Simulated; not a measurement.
# Ni: stackings, part 2 of 4

The question, for Ni: how other stackings of the layers compare in energy and gap. The parent is relaxed first.

DFT PBEsol, scalar-relativistic, plane waves, PAW. Earlier steps stand in the parts before. The cell was made up by rule, so the compound may not exist in this form.

## (3) A loose first relaxation

input.yaml reads:

```yaml
crystal:
  lattice:
    - [2.491752, 0.0, 0.0]
    - [-1.245876, 2.157921, 0.0]
    - [0.0, 0.0, 4.069015]
  atoms:
    - { symbol: Ni, position: [0.0, 0.0, 0.0], spin: 0.82 }
    - { symbol: Ni, position: [0.33333333, 0.66666667, 0.5], spin: 0.82 }
basis:
  ecutwfc: 420
kpoints:
  mp_grid: { grid: [12, 12, 6] }
hamiltonian:
  xc: pbesol
scf:
  occupations: { method: gaussian, width: 0.1 }
output:
  forces: true
  stress: true
  eigenvalues: true
  populations: true
magnetization:
  spin_polarized: true
relax:
  adjacent_minimum: "off"
  f_tol: 0.05
  max_steps: 80
  cell: { stress_tol: 0.5 }
```

The run is started by

```sh
$ dft run input.yaml --threads 2 --pin off --max-ram 5120MiB --backend cpu --events-out ev --progress --plain --runs-dir out
```

Standard output:

```text
Warning: RAYON_NUM_THREADS=2 ignored (pool sized by the plan → 2); use --threads N
Engine: dft, x86_64-unknown-linux-gnu
Pseudopotentials: kind: paw
Pseudopotential: Ni, paw, valence charge 18, recommended cutoff 420 eV (normal), Ni.paw
Functional definition: PBEsol
  exchange = pbesol_x
  correlation = pbesol_c
Crystal: 2 atoms, lattice volume = 21.879 Å³
Basis set: ecut = 420 eV, 403 PW (Γ), exchange–correlation on 36×36×60 points (8 copies of the dense FFT grid, shifted against one another)
Bands: 23, of which v1, the nominal top of the filled ones, is band 18 counted from 1 (17 counted from 0)
Symmetry: 24 space group operations
Space group: P63/mmc (ITA 194), of the structure as read, at distance tolerance 2.8e-5 Å
Magnetic group: BNS 194.263 (UNI 1493), of the structure as read, at distance tolerance 2.8e-5 Å
k-points: 76 of 864
Non-local potential: Ni, projectors of the file, l = 0: 3, l = 1: 2, l = 2: 3, l = 3: 1
PAW form: soft (Blöchl's): semilocal exchange-correlation on the pseudo side does not see the compensation charge
PAW frozen core: Ni, regenerated for the run's functional, and the local potential with it (the file was generated under x = pbe(κ = 0.804, μ = 0.2195149727645171), c = pbe(β = 0.06672455060314922))
PAW one-centre angular grid: Ni, 590 points (default); XC on 64 Gauss nodes
Initial density: superposition of atomic densities (chi_scale 0.1, normalization cell)
Starting moments: Σ|m| = 1.64 μB on 2 of 2 sites
Initial wavefunctions: pseudopotential atomic-orbital guess
Functional: x = pbesol(κ = 0.804, μ = 0.12345679012345678), c = pbesol(β = 0.046)
SCF iter   1: F=—  HF=-11608.589093 eV  |F-HF|=—  |Δ(HF+E_count)|=         —  Δρ=7.66e-2 (↑2.86e-2 ↓7.66e-2)  dr2=1.48e0  dr2_m=1.19e-1  M=1.679 μB ∫|m|=1.758 μB  β_m=0.30  ethr=3.10e-3  ⟨swp⟩=4.7  Hψ=12671  notcnv=0
Mixer restart at iter 1: flushing history
preconditioner: auto → none  [metal: Δε(μ)=0.003 eV  Ē_g=9.373 eV  σ=0.100 eV  W_gap=0.02  n_scr=8 (ndim 8)  ℏωp=35.5 eV  f_vac=0.000  D(μ)=3.82/eV (n_scr^D=66)  sad-step TF]
SCF iter   2: F=—  HF=-11608.215773 eV  |F-HF|=—  |Δ(HF+E_count)|=   3.73e-1  Δρ=2.02e-2 (↑2.02e-2 ↓1.22e-2)  dr2=2.29e-2  dr2_m=3.77e-2  M=1.589 μB ∫|m|=1.703 μB  β_m=0.30  ethr=3.10e-3  ⟨swp⟩=2.5  Hψ=6484  notcnv=0  defer=46
SCF iter   3: F=—  HF=-11608.778287 eV  |F-HF|=—  |Δ(HF+E_count)|=         —  Δρ=1.54e-2 (↑1.54e-2 ↓8.86e-3)  dr2=4.24e-2  dr2_m=5.00e-3  M=1.497 μB ∫|m|=1.632 μB  β_m=0.30  ethr=6.37e-5  ⟨swp⟩=2.1  Hψ=5924  notcnv=0  defer=46
Mixer restart at iter 3: flushing history
SCF iter   4: F=—  HF=-11609.210938 eV  |F-HF|=—  |Δ(HF+E_count)|=   4.33e-1  Δρ=8.81e-3 (↑8.81e-3 ↓6.20e-3)  dr2=1.73e-2  dr2_m=2.02e-3  M=1.476 μB ∫|m|=1.620 μB  β_m=0.55  ethr=6.37e-5  ⟨swp⟩=2.0  Hψ=6403  notcnv=0  defer=46
SCF iter   5: F=—  HF=-11609.782031 eV  |F-HF|=—  |Δ(HF+E_count)|=   5.71e-1  Δρ=1.07e-2 (↑1.01e-2 ↓1.07e-2)  dr2=5.68e-2  dr2_m=2.02e-4  M=1.451 μB ∫|m|=1.607 μB  β_m=0.42  ethr=4.80e-5  ⟨swp⟩=2.0  Hψ=6755  notcnv=0  defer=47
SCF iter   6: F=-11609.839308 eV  HF=-11609.883928 eV  |F-HF|=4.46e-2  |Δ(HF+E_count)|=   1.02e-1  Δρ=9.10e-3 (↑8.88e-3 ↓9.10e-3)  dr2=3.61e-2  dr2_m=1.63e-5  M=1.442 μB ∫|m|=1.606 μB  β_m=0.54  ethr=4.80e-5  ⟨swp⟩=2.0  Hψ=7356  notcnv=0  defer=48
SCF iter   7: F=-11609.871278 eV  HF=-11609.871145 eV  |F-HF|=1.33e-4  |Δ(HF+E_count)|=   1.28e-2  Δρ=1.27e-3 (↑3.19e-4 ↓1.27e-3)  dr2=1.76e-4  dr2_m=1.13e-4  M=1.433 μB ∫|m|=1.595 μB  β_m=0.44  ethr=4.80e-5  ⟨swp⟩=2.3  Hψ=6772  notcnv=0  defer=62
SCF iter   8: F=-11609.871300 eV  HF=-11609.870923 eV  |F-HF|=3.77e-4  |Δ(HF+E_count)|=   2.22e-4  Δρ=8.77e-4 (↑1.59e-4 ↓8.77e-4)  dr2=9.48e-5  dr2_m=4.43e-5  M=1.434 μB ∫|m|=1.595 μB  β_m=0.72  ethr=4.89e-7  ⟨swp⟩=1.8  Hψ=4256  notcnv=0  defer=62
SCF iter   9: F=-11609.871368 eV  HF=-11609.871349 eV  |F-HF|=1.89e-5  |Δ(HF+E_count)|=   4.26e-4  Δρ=4.08e-4 (↑9.37e-5 ↓4.08e-4)  dr2=1.86e-5  dr2_m=1.13e-5  M=1.432 μB ∫|m|=1.593 μB  β_m=0.73  ethr=2.63e-7  ⟨swp⟩=2.0  Hψ=5002  notcnv=0  defer=62
SCF iter  10: F=-11609.871375 eV  HF=-11609.871376 eV  |F-HF|=1.84e-7  |Δ(HF+E_count)|=   2.66e-5  Δρ=9.57e-5 (↑9.57e-5 ↓1.45e-5)  dr2=9.97e-7  dr2_m=4.38e-7  M=1.431 μB ∫|m|=1.592 μB  β_m=0.86  ethr=5.16e-8  ⟨swp⟩=2.1  Hψ=5375  notcnv=0  defer=61
SCF iter  11: F=-11609.871376 eV  HF=-11609.871376 eV  |F-HF|=1.13e-7  |Δ(HF+E_count)|=   3.17e-7  Δρ=4.53e-5 (↑2.78e-5 ↓4.53e-5)  dr2=6.76e-7  dr2_m=1.72e-8  M=1.431 μB ∫|m|=1.592 μB  β_m=0.88  ethr=2.77e-9  ⟨swp⟩=1.6  Hψ=4067  notcnv=0  defer=62
SCF iter  12: F=-11609.871376 eV  HF=-11609.871376 eV  |F-HF|=1.20e-9  |Δ(HF+E_count)|=   2.49e-7  Δρ=2.80e-6 (↑5.53e-7 ↓2.80e-6)  dr2=1.19e-9  dr2_m=3.14e-10  M=1.431 μB ∫|m|=1.592 μB  β_m=0.94  ethr=1.88e-9  ⟨swp⟩=2.0  Hψ=4926  notcnv=0  defer=62
SCF iter  13: F=-11609.871376 eV  HF=-11609.871376 eV  |F-HF|=2.06e-10  |Δ(HF+E_count)|=  4.02e-10  Δρ=1.05e-6 (↑4.18e-7 ↓1.05e-6)  dr2=3.14e-10  dr2_m=2.43e-11  M=1.431 μB ∫|m|=1.592 μB  ethr=3.30e-12  ⟨swp⟩=3.2  Hψ=11398  notcnv=0
at 1 of the mixer's solves, the last at iteration 5, it left a direction of its history that read negative out of its fit and stepped the other way along it
SCF 1 converged in 13 iterations: F = -11609.871376 eV  dr2 = 3.14e-10
relax step   1: F+E_penalty+E_count = -11609.87137609 eV  Δ(F+E_penalty+E_count) = +0.000e0 eV  max|allowed force component| = 5.551e-17 eV/Å  Δτ_max = 0.0000 Å  P = -9.689 GPa  Ω = 21.879 Å³  (13 SCF iters, dr2 threshold 1.00e-7 eV, accepted)
Crystal: 2 atoms, lattice volume = 21.341 Å³
Basis set: ecut = 420 eV, 391 PW (Γ), exchange–correlation on 36×36×60 points (8 copies of the dense FFT grid, shifted against one another)
Initial density: handed on by an earlier stage of this run
Starting moments: Σ|m| = 1.64 μB on 2 of 2 sites; this step starts from the density that it was given
Initial wavefunctions: those handed on with the density
iter 1 solved again at ethr=2.80e-5 eV; its pass at ethr=3.10e-3 eV (dr2=1.01e-2 eV) is discarded
SCF iter   1: F=—  HF=-11609.897786 eV  |F-HF|=—  |Δ(HF+E_count)|=         —  Δρ=4.74e-3 (↑4.05e-3 ↓4.74e-3)  dr2=9.79e-3  dr2_m=2.62e-5  M=1.434 μB ∫|m|=1.588 μB  β_m=0.65  ethr=2.80e-5  ⟨swp⟩=1.5  Hψ=16373  notcnv=0
preconditioner: auto → none  [metal: Δε(μ)=0.008 eV  Ē_g=10.240 eV  σ=0.100 eV  W_gap=0.05  n_scr=2 (ndim 8)  ℏωp=35.9 eV  f_vac=0.000  D(μ)=3.73/eV (n_scr^D=66)]
SCF iter   2: F=—  HF=-11609.901785 eV  |F-HF|=—  |Δ(HF+E_count)|=   4.00e-3  Δρ=7.26e-3 (↑6.54e-3 ↓7.26e-3)  dr2=2.09e-2  dr2_m=3.48e-5  M=1.426 μB ∫|m|=1.580 μB  β_m=0.27  ethr=2.72e-5  ⟨swp⟩=2.0  Hψ=6830  notcnv=0  recentre
SCF iter   3: F=—  HF=-11609.894661 eV  |F-HF|=—  |Δ(HF+E_count)|=   7.12e-3  Δρ=3.07e-4 (↑2.83e-4 ↓3.07e-4)  dr2=3.74e-5  dr2_m=2.85e-6  M=1.430 μB ∫|m|=1.584 μB  β_m=0.46  ethr=2.72e-5  ⟨swp⟩=2.3  Hψ=6529  notcnv=0
SCF iter   4: F=—  HF=-11609.895624 eV  |F-HF|=—  |Δ(HF+E_count)|=   9.63e-4  Δρ=6.61e-4 (↑1.47e-4 ↓6.61e-4)  dr2=7.13e-5  dr2_m=1.80e-5  M=1.426 μB ∫|m|=1.581 μB  β_m=0.73  ethr=1.04e-7  ⟨swp⟩=2.0  Hψ=6414  notcnv=0
SCF iter   5: F=—  HF=-11609.896032 eV  |F-HF|=—  |Δ(HF+E_count)|=   4.08e-4  Δρ=8.56e-4 (↑2.75e-4 ↓8.56e-4)  dr2=1.56e-4  dr2_m=1.91e-5  M=1.424 μB ∫|m|=1.579 μB  β_m=0.10  ethr=1.04e-7  ⟨swp⟩=1.5  Hψ=4191  notcnv=0
SCF iter   6: F=—  HF=-11609.895936 eV  |F-HF|=—  |Δ(HF+E_count)|=   9.62e-5  Δρ=1.71e-4 (↑1.71e-4 ↓1.26e-4)  dr2=9.67e-7  dr2_m=3.95e-6  M=1.425 μB ∫|m|=1.579 μB  β_m=0.50  ethr=1.04e-7  ⟨swp⟩=2.0  Hψ=5023  notcnv=0
SCF iter   7: F=—  HF=-11609.896392 eV  |F-HF|=—  |Δ(HF+E_count)|=   4.57e-4  Δρ=7.14e-5 (↑3.40e-5 ↓7.14e-5)  dr2=1.94e-7  dr2_m=5.10e-7  M=1.420 μB ∫|m|=1.573 μB  β_m=0.75  ethr=2.69e-9  ⟨swp⟩=3.1  Hψ=7948  notcnv=0
SCF iter   8: F=—  HF=-11609.896405 eV  |F-HF|=—  |Δ(HF+E_count)|=   1.28e-5  Δρ=1.83e-5 (↑1.83e-5 ↓1.21e-5)  dr2=1.19e-7  dr2_m=3.80e-9  M=1.418 μB ∫|m|=1.572 μB  β_m=0.87  ethr=5.38e-10  ⟨swp⟩=3.2  Hψ=7453  notcnv=0
SCF iter   9: F=-11609.896405 eV  HF=-11609.896405 eV  |F-HF|=6.35e-8  |Δ(HF+E_count)|=   1.64e-7  Δρ=1.81e-5 (↑7.44e-6 ↓1.81e-5)  dr2=8.14e-8  dr2_m=6.59e-9  M=1.418 μB ∫|m|=1.572 μB  ethr=3.31e-10  ⟨swp⟩=2.7  Hψ=11631  notcnv=0
SCF 2 converged in 9 iterations: F = -11609.896405 eV  dr2 = 8.14e-8
relax step   2: F+E_penalty+E_count = -11609.89640536 eV  Δ(F+E_penalty+E_count) = -2.503e-2 eV  max|allowed force component| = 6.476e-17 eV/Å  Δτ_max = 0.0000 Å  P = -4.932 GPa  Ω = 21.341 Å³  energy of the carried Pulay correction = +1.727e-4 eV  (9 SCF iters, dr2 threshold 2.00e-7 eV, accepted)
Crystal: 2 atoms, lattice volume = 20.809 Å³
iter 1 solved again at ethr=3.08e-5 eV; its pass at ethr=3.10e-3 eV (dr2=1.11e-2 eV) is discarded
SCF iter   1: F=—  HF=-11609.905414 eV  |F-HF|=—  |Δ(HF+E_count)|=         —  Δρ=5.10e-3 (↑4.26e-3 ↓5.10e-3)  dr2=1.08e-2  dr2_m=3.73e-5  M=1.422 μB ∫|m|=1.570 μB  β_m=0.30  ethr=3.08e-5  ⟨swp⟩=1.4  Hψ=16419  notcnv=0
preconditioner: auto → none  [metal: Δε(μ)=0.011 eV  Ē_g=10.462 eV  σ=0.100 eV  W_gap=0.06  n_scr=8 (ndim 8)  ℏωp=36.4 eV  f_vac=0.000  D(μ)=3.63/eV (n_scr^D=66)]
SCF iter   2: F=—  HF=-11609.901752 eV  |F-HF|=—  |Δ(HF+E_count)|=   3.66e-3  Δρ=1.07e-3 (↑1.03e-3 ↓1.07e-3)  dr2=2.85e-4  dr2_m=6.06e-6  M=1.417 μB ∫|m|=1.565 μB  β_m=0.28  ethr=2.99e-5  ⟨swp⟩=2.0  Hψ=5447  notcnv=0
SCF iter   3: F=—  HF=-11609.902124 eV  |F-HF|=—  |Δ(HF+E_count)|=   3.73e-4  Δρ=3.63e-4 (↑2.94e-4 ↓3.63e-4)  dr2=2.32e-5  dr2_m=5.55e-6  M=1.417 μB ∫|m|=1.564 μB  β_m=0.46  ethr=7.92e-7  ⟨swp⟩=2.0  Hψ=6049  notcnv=0
SCF iter   4: F=—  HF=-11609.903253 eV  |F-HF|=—  |Δ(HF+E_count)|=   1.13e-3  Δρ=7.93e-4 (↑1.53e-4 ↓7.93e-4)  dr2=8.08e-5  dr2_m=3.00e-5  M=1.412 μB ∫|m|=1.560 μB  β_m=0.73  ethr=6.44e-8  ⟨swp⟩=2.0  Hψ=6316  notcnv=0
SCF iter   5: F=—  HF=-11609.903824 eV  |F-HF|=—  |Δ(HF+E_count)|=   5.72e-4  Δρ=8.68e-4 (↑1.93e-4 ↓8.68e-4)  dr2=1.26e-4  dr2_m=2.64e-5  M=1.408 μB ∫|m|=1.556 μB  β_m=0.13  ethr=6.44e-8  ⟨swp⟩=2.1  Hψ=5276  notcnv=0
SCF iter   6: F=—  HF=-11609.903677 eV  |F-HF|=—  |Δ(HF+E_count)|=   1.47e-4  Δρ=1.45e-4 (↑1.07e-4 ↓1.45e-4)  dr2=7.78e-7  dr2_m=2.60e-6  M=1.409 μB ∫|m|=1.557 μB  β_m=0.49  ethr=6.44e-8  ⟨swp⟩=2.0  Hψ=4971  notcnv=0
SCF iter   7: F=—  HF=-11609.904205 eV  |F-HF|=—  |Δ(HF+E_count)|=   5.27e-4  Δρ=5.67e-5 (↑4.46e-5 ↓5.67e-5)  dr2=7.50e-8  dr2_m=4.07e-7  M=1.402 μB ∫|m|=1.550 μB  β_m=0.74  ethr=2.16e-9  ⟨swp⟩=3.1  Hψ=8607  notcnv=0
SCF iter   8: F=—  HF=-11609.904207 eV  |F-HF|=—  |Δ(HF+E_count)|=   2.31e-6  Δρ=3.34e-5 (↑2.93e-5 ↓3.34e-5)  dr2=4.54e-7  dr2_m=7.93e-9  M=1.401 μB ∫|m|=1.548 μB  β_m=0.87  ethr=2.08e-10  ⟨swp⟩=3.2  Hψ=7788  notcnv=0
SCF iter   9: F=—  HF=-11609.904208 eV  |F-HF|=—  |Δ(HF+E_count)|=   8.04e-7  Δρ=4.91e-6 (↑2.75e-6 ↓4.91e-6)  dr2=4.23e-9  dr2_m=7.98e-10  M=1.401 μB ∫|m|=1.549 μB  β_m=0.88  ethr=2.08e-10  ⟨swp⟩=2.1  Hψ=6347  notcnv=0
SCF iter  10: F=-11609.904208 eV  HF=-11609.904208 eV  |F-HF|=2.98e-9  |Δ(HF+E_count)|=   1.12e-8  Δρ=4.54e-6 (↑1.23e-6 ↓4.54e-6)  dr2=3.83e-9  dr2_m=6.32e-10  M=1.401 μB ∫|m|=1.549 μB  ethr=1.17e-11  ⟨swp⟩=1.8  Hψ=10869  notcnv=0
SCF 3 converged in 10 iterations: F = -11609.904208 eV  dr2 = 3.83e-9
relax step   3: F+E_penalty+E_count = -11609.90420773 eV  Δ(F+E_penalty+E_count) = -7.802e-3 eV  max|allowed force component| = 3.701e-17 eV/Å  Δτ_max = 0.0000 Å  P = +0.520 GPa  Ω = 20.809 Å³  energy of the carried Pulay correction = +3.476e-4 eV  (10 SCF iters, dr2 threshold 2.00e-7 eV, accepted)
[... 12 lines left out ...]
relax step   4: F+E_penalty+E_count = -11609.90426877 eV  Δ(F+E_penalty+E_count) = -6.104e-5 eV  max|allowed force component| = 4.626e-17 eV/Å  Δτ_max = 0.0000 Å  P = -0.017 GPa  Ω = 20.858 Å³  energy of the carried Pulay correction = +3.313e-4 eV  (8 SCF iters, dr2 threshold 2.00e-7 eV, accepted)
Basis set: ecut = 420 eV, 391 PW (Γ), exchange–correlation on 36×36×54 points (8 copies of the dense FFT grid, shifted against one another)
Initial wavefunctions: pseudopotential atomic-orbital guess (no wavefunctions were taken with the density)
iter 1 solved again at ethr=1.62e-9 eV; its pass at ethr=3.10e-3 eV (dr2=5.82e-7 eV) is discarded
SCF iter   1: F=—  HF=-11609.903887 eV  |F-HF|=—  |Δ(HF+E_count)|=         —  Δρ=5.17e-5 (↑2.94e-5 ↓5.17e-5)  dr2=4.38e-7  dr2_m=6.04e-8  M=1.403 μB ∫|m|=1.551 μB  β_m=0.65  ethr=1.62e-9  ⟨swp⟩=4.2  Hψ=24999  notcnv=0
preconditioner: auto → none  [metal: Δε(μ)=0.010 eV  Ē_g=10.462 eV  σ=0.100 eV  W_gap=0.06  n_scr=2 (ndim 8)  ℏωp=36.4 eV  f_vac=0.000  D(μ)=3.74/eV (n_scr^D=66)]
SCF iter   2: F=—  HF=-11609.903887 eV  |F-HF|=—  |Δ(HF+E_count)|=   3.54e-7  Δρ=2.10e-5 (↑1.70e-5 ↓2.10e-5)  dr2=1.40e-7  dr2_m=1.40e-9  M=1.403 μB ∫|m|=1.551 μB  β_m=0.57  ethr=1.22e-9  ⟨swp⟩=2.0  Hψ=5881  notcnv=0
SCF iter   3: F=—  HF=-11609.903887 eV  |F-HF|=—  |Δ(HF+E_count)|=   1.80e-7  Δρ=3.52e-5 (↑1.94e-5 ↓3.52e-5)  dr2=3.32e-7  dr2_m=1.30e-8  M=1.403 μB ∫|m|=1.551 μB  β_m=0.57  ethr=3.89e-10  ⟨swp⟩=2.3  Hψ=5853  notcnv=0
SCF iter   4: F=—  HF=-11609.903887 eV  |F-HF|=—  |Δ(HF+E_count)|=   4.97e-8  Δρ=1.33e-5 (↑3.16e-6 ↓1.33e-5)  dr2=1.88e-8  dr2_m=1.01e-8  M=1.403 μB ∫|m|=1.551 μB  β_m=0.79  ethr=3.89e-10  ⟨swp⟩=2.2  Hψ=5405  notcnv=0
SCF iter   5: F=—  HF=-11609.903887 eV  |F-HF|=—  |Δ(HF+E_count)|=   1.31e-7  Δρ=4.05e-6 (↑4.05e-6 ↓2.88e-6)  dr2=5.68e-9  dr2_m=9.99e-11  M=1.403 μB ∫|m|=1.551 μB  β_m=0.85  ethr=5.21e-11  ⟨swp⟩=2.0  Hψ=6256  notcnv=0
SCF iter   6: F=—  HF=-11609.903887 eV  |F-HF|=—  |Δ(HF+E_count)|=   2.49e-9  Δρ=6.39e-7 (↑6.39e-7 ↓2.93e-7)  dr2=2.92e-11  dr2_m=3.24e-11  M=1.403 μB ∫|m|=1.551 μB  β_m=0.91  ethr=1.58e-11  ⟨swp⟩=2.0  Hψ=4952  notcnv=0
SCF iter   7: F=-11609.903887 eV  HF=-11609.903887 eV  |F-HF|=1.27e-11  |Δ(HF+E_count)|=  1.09e-11  Δρ=1.84e-7 (↑1.84e-7 ↓1.84e-7)  dr2=1.63e-11  dr2_m=2.32e-14  M=1.403 μB ∫|m|=1.551 μB  ethr=1.00e-12  ⟨swp⟩=2.0  Hψ=10269  notcnv=0
SCF 5 converged in 7 iterations: F = -11609.903887 eV  dr2 = 1.63e-11
relax step   5: F+E_penalty+E_count = -11609.90388731 eV  Δ(F+E_penalty+E_count) = +3.815e-4 eV  max|allowed force component| = 2.776e-17 eV/Å  Δτ_max = 0.0000 Å  P = +0.006 GPa  Ω = 20.858 Å³  stress off target by 3.96e-2 GPa  SCF on the basis re-selected at this cell (its energy is not comparable with the rows above)  (7 SCF iters)
basis re-selected at this cell: Δ(F+E_penalty+E_count) = +3.815e-4 eV, ΔP = +0.023 GPa vs the last step (what re-selecting the basis moved, of the pressure what is left beyond the Pulay correction that the steps carried, after the strain that the cell walked since its last selection, with what the two solves' SCF thresholds leave and, on support functions, any second-order correction that the steps lacked; it is no measure of the basis error at this ecutwfc). The dense FFT grid was sized anew with the basis: this SCF ran on 18×18×27 points, the steps before it on 18×18×30, so part of this shift can come from that change (see relax.cell in the input reference). This SCF's stress stands 3.96e-2 GPa from its target on what of the cell is left free (relax.cell.stress_tol is 5.00e-1 GPa) and its largest allowed force component is 2.78e-17 eV/Å (relax.f_tol is 5.00e-2 eV/Å): within both
SCF converged after 7 iterations
Magnetization: 1.4031 μB (18.7016 up, 17.2984 down)
Absolute magnetization: 1.5526 μB (∫|ρ↑−ρ↓|, with the PAW one-centre terms)
Spin contamination: 0.0115 ħ² per cell (⟨S²⟩ above its minimum at these occupations)
Per-site moments (μB) at R_I (Å): [(0.734284110707003, 1.0102817009727052), (0.7342841107070025, 1.0102817009727052)]
Free energy (F): -11609.903887 eV
Harris-Foulkes:  -11609.903887 eV  (|F-HF|=1.27e-11)
Internal energy: -11609.885158 eV  (E = F + TS)
E sigma→0 (E₀):  -11609.894523 eV
Entropy (-TS):   -0.018729 eV (-9.365 meV/atom)
Fermi energy:    19.016045 eV
--- Per-component energies (eV) ---
  E_band       = -540.275602
  E_kinetic    = 566.075464
  E_local      = -6730.510739  (includes V_loc(G=0)·N_el)
  E_nonlocal   = 1271.569774
  E_hartree    = 2807.862776
  E_xc         = -169.714510
  E_vxc        = -219.665485  (∫ρ·V_xc dr)
  E_paw        = -3188.100828  (= ΣΔE_a)
  E_vpaw       = -1043.471603  (= ΣTr[D̂ρ^β])
  E_aug_tail   = 0.001003  (compensation charges beyond the density's cutoff)
  E_ewald      = -6167.462677
  E_core_change = 0.394578  (= ΣΔE_core)
  E_smearing   = -0.018729  (= −TS)
  E_closure    = 0.000000  (closes the sum)
  Σ components = -11609.903887   (vs F -11609.903887, Δ=0.00e0)
--- Forces (eV/Å), atoms counted from 1 ---
  atom   1  Ni    -0.00000000     0.00000000     0.00000000
  atom   2  Ni    -0.00000000    -0.00000000     0.00000000
  max |Σ_I F_I| component: 4.63e-18 eV/Å
--- Stress (GPa, compression-positive) ---
       -0.011474      -0.000000       0.000000
       -0.000000      -0.011474       0.000000
        0.000000       0.000000       0.039590
  P = ⅓ Tr σ = 0.0055 GPa (0.055 kbar)
--- Band table (eV; the first three rows and the last of 152) ---
  k-point 0 ↑: bands = ["-84.4967", "-84.4561", "-45.1203", "-44.9164", "-44.9164", "-44.8803", "-44.8803", "-44.8653", "9.5032", "13.8029", "16.3785", "16.4807", "16.4807", "16.7697", "16.7697", "17.2049", "17.2049", "18.2202", "18.2202", "18.4138", "24.7937", "41.7153", "43.9912"]
  k-point 1 ↑: bands = ["-84.4940", "-84.4589", "-45.1035", "-44.9140", "-44.9140", "-44.8827", "-44.8827", "-44.8826", "9.7814", "13.6690", "16.3119", "16.4311", "16.4311", "16.7061", "16.7061", "17.3444", "17.3444", "17.4990", "18.1999", "18.1999", "26.3525", "41.4985", "42.3570"]
  k-point 2 ↑: bands = ["-84.4866", "-84.4663", "-45.0572", "-44.9297", "-44.9074", "-44.9074", "-44.8893", "-44.8893", "10.5851", "13.0205", "16.1538", "16.3606", "16.3878", "16.3878", "16.5639", "16.5639", "17.6323", "17.6323", "18.1098", "18.1098", "29.6408", "37.8194", "42.0005"]
  k-point 75 ↓: bands = ["-83.5345", "-83.5345", "-44.1992", "-44.1992", "-44.1513", "-44.1513", "-44.0344", "-44.0344", "15.8295", "15.8295", "15.8348", "15.8348", "16.5996", "16.5996", "17.9080", "17.9080", "19.0809", "19.0809", "24.8020", "24.8020", "26.4602", "26.4602", "28.5457"]
--- Relaxed structure (4 steps of the walk, 4 accepted, 1 SCFs on fresh bases) ---
  F+E_penalty+E_count = -11609.90388731 eV   max|allowed force component| = 2.776e-17 eV/Å   (the final SCF, on the basis selected at the relaxed cell)
  cell:  # Å, volume = 20.8578 Å³
    - [2.4491677599338306, 0.0, 0.0]
    - [-1.2245838799669153, 2.121041498232525, 0.0]
    - [0.0, 0.0, 4.015132350277272]
  atoms:
    - { symbol: Ni, position: [3.2381505022763835e-17, -2.312964641528914e-17, 0.0] }
    - { symbol: Ni, position: [0.33333333333333337, 0.6666666666666666, 0.49999999999999994] }
--- Löwdin populations: 2 sites ---
  site symbol       q [e]    m [muB]
     0     Ni     17.7788     0.7303
     1     Ni     17.7788     0.7303
  spilling = 0.012291 (of n_electrons = 36.000000)
```

Wall time 31 s (2 threads of AMD EPYC (Zen 3), shared host); peak memory 0.38 GiB.

Step by step:

```csv
step,E - E(step 1) (eV/cell),largest force component (eV/Å),pressure (GPa),volume (Å³)
1,0.0000,0.0000,-9.69,21.88
2,-0.0250,0.0000,-4.93,21.34
3,-0.0328,0.0000,0.52,20.81
4,-0.0329,0.0000,-0.02,20.86
5,-0.0325,0.0000,0.01,20.86
```

Step 1 is the start. Step 5 repeats the geometry before it on a plane-wave basis chosen anew for that cell, so its energy need not be comparable with the rows above.

|  | before | after | change |
| --- | --- | --- | --- |
| a (Å) | 2.492 | 2.449 | -1.7 % |
| b (Å) | 2.492 | 2.449 | -1.7 % |
| c (Å) | 4.069 | 4.015 | -1.3 % |
| volume (Å³/atom) | 10.94 | 10.43 | -4.7 % |
| shortest distance (Å) | 2.492 | 2.449 | -1.7 % |
| space group (0.01 Å) | P6_3/mmc | P6_3/mmc | same |

Forces and stress were held to the start's 24 operations: a distortion of lower symmetry was not tested.

Site by site:

| atom | moment in the atom's sphere (μB) | Löwdin electrons |
| --- | --- | --- |
| Ni1 | 0.73 | 17.78 |
| Ni2 | 0.73 | 17.78 |

The Löwdin counts miss 0.44 of the 36 electrons, which the atomic orbitals do not span, so they are no charges.

[end of part 2 of 4]
